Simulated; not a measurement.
# ScTiTe3: from a guess to a relaxed structure

Where does this trial cell of ScTiTe3 go when cell and atoms are let free?

Computed with an electronic-structure code (DFT PBE, scalar-relativistic, plane waves, PAW, unless a step's input says otherwise).

1 further run of the same task is left out (it didn't finish).

### 1 Starting point

Symmetry: R-3m, No. 166, trigonal system. The conventional cell has a = 6.225 Å, b = 6.225 Å, c = 12.611 Å, α = 90.00°, β = 90.00°, γ = 120.00°. Sc (site symmetry -3m) has 6 Te at 2.77 Å as nearest neighbours. Ti (site symmetry -3m) is surrounded by 6 Te at 3.11 Å. Te (site symmetry 2/m) is surrounded by 2 Sc at 2.77 Å and 4 Te at 3.11 Å and 2 Ti at 3.11 Å.

Coordinates:

```cif
data_structure
_symmetry_space_group_name_H-M 'P 1'
_symmetry_Int_Tables_number 1
_cell_length_a 5.5304
_cell_length_b 5.5304
_cell_length_c 5.5304
_cell_angle_alpha 68.494
_cell_angle_beta 68.494
_cell_angle_gamma 68.494
_cell_volume 141.05
loop_
_atom_site_label
_atom_site_type_symbol
_atom_site_fract_x
_atom_site_fract_y
_atom_site_fract_z
_atom_site_occupancy
Sc1 Sc 0.00000 0.00000 0.00000 1
Ti1 Ti 0.50000 0.50000 0.50000 1
Te1 Te 0.00000 0.00000 0.50000 1
Te2 Te 0.50000 0.00000 0.00000 1
Te3 Te 0.00000 0.50000 0.00000 1
```

A structure generator made this guess: random cell by space group and Wyckoff sites (R-3m, No. 166). The dimensions are guesses.

### 2 The guess as it stands, on a coarse mesh

Contents of input.yaml:

```yaml
crystal:
  lattice:
    - [3.11230834, 1.79689206, 4.20363421]
    - [-3.11230834, 1.79689206, 4.20363421]
    - [0.0, -3.59378411, 4.20363421]
  atoms:
    - { symbol: Sc, position: [0.0, 0.0, 0.0] }
    - { symbol: Ti, position: [0.5, 0.5, 0.5] }
    - { symbol: Te, position: [0.0, 0.0, 0.5] }
    - { symbol: Te, position: [0.5, 0.0, 0.0] }
    - { symbol: Te, position: [0.0, 0.5, 0.0] }
basis:
  ecutwfc: 420
kpoints:
  mp_grid: { grid: [6, 6, 6] }
hamiltonian:
  xc: pbe
scf:
  occupations: { method: gaussian, width: 0.1 }
  lower_state_search: "off"
output:
  forces: true
  stress: true
  eigenvalues: true
```

Command:

```bash
$ dft run input.yaml --threads 1 --pin off --max-ram 2560MiB --backend cpu --events-out ev --progress --plain --runs-dir out
```

Output, cut to the lines that bear on the results:

```text
Warning: RAYON_NUM_THREADS=1 ignored (pool sized by the plan → 1); use --threads N
[...]
Pseudopotentials: kind: paw
Pseudopotential: Sc, paw, valence charge 11, recommended cutoff 420 eV (normal), Sc.paw
Pseudopotential: Ti, paw, valence charge 12, recommended cutoff 420 eV (normal), Ti.paw
Pseudopotential: Te, paw, valence charge 16, recommended cutoff 420 eV (normal), Te.paw
Functional definition: PBE
[...]
Crystal: 5 atoms, lattice volume = 141.052 Å³
Basis set: ecut = 420 eV, 2781 PW (Γ), exchange–correlation on 80×80×80 points (8 copies of the dense FFT grid, shifted against one another)
Bands: 43, of which v1, the nominal top of the filled ones, is band 36 counted from 1 (35 counted from 0)
[...]
SCF converged after 8 iterations
Free energy (F): -25574.331591 eV
[...]
E sigma→0 (E₀):  -25574.302057 eV
Entropy (-TS):   -0.059068 eV (-11.814 meV/atom)
Fermi energy:    10.496375 eV
[...]
--- Forces (eV/Å), atoms counted from 1 ---
  atom   1  Sc     0.00000000     0.00000000     0.00000000
  atom   2  Ti     0.00000000     0.00000000     0.00000000
  atom   3  Te     0.00000000     0.00000000     0.00000000
  atom   4  Te     0.00000000    -0.00000000    -0.00000000
  atom   5  Te     0.00000000    -0.00000000     0.00000000
[...]
--- Stress (GPa, compression-positive) ---
        6.751272       0.000000       0.000000
        0.000000       6.751272      -0.000000
       -0.000000      -0.000000       4.342992
  P = ⅓ Tr σ = 5.9485 GPa (59.485 kbar)
--- Band table (eV; the first three rows and the last of 32) ---
[...]
```

It took 9.4 s on 1 thread of Arm Neoverse V2, shared host; peak memory 0.49 GiB.

Read-out: pressure 5.9 GPa, largest force 0.00 eV/Å, gap on this mesh none (metal). A cheap, loose relaxation comes first.

[end of part 1 of 3]
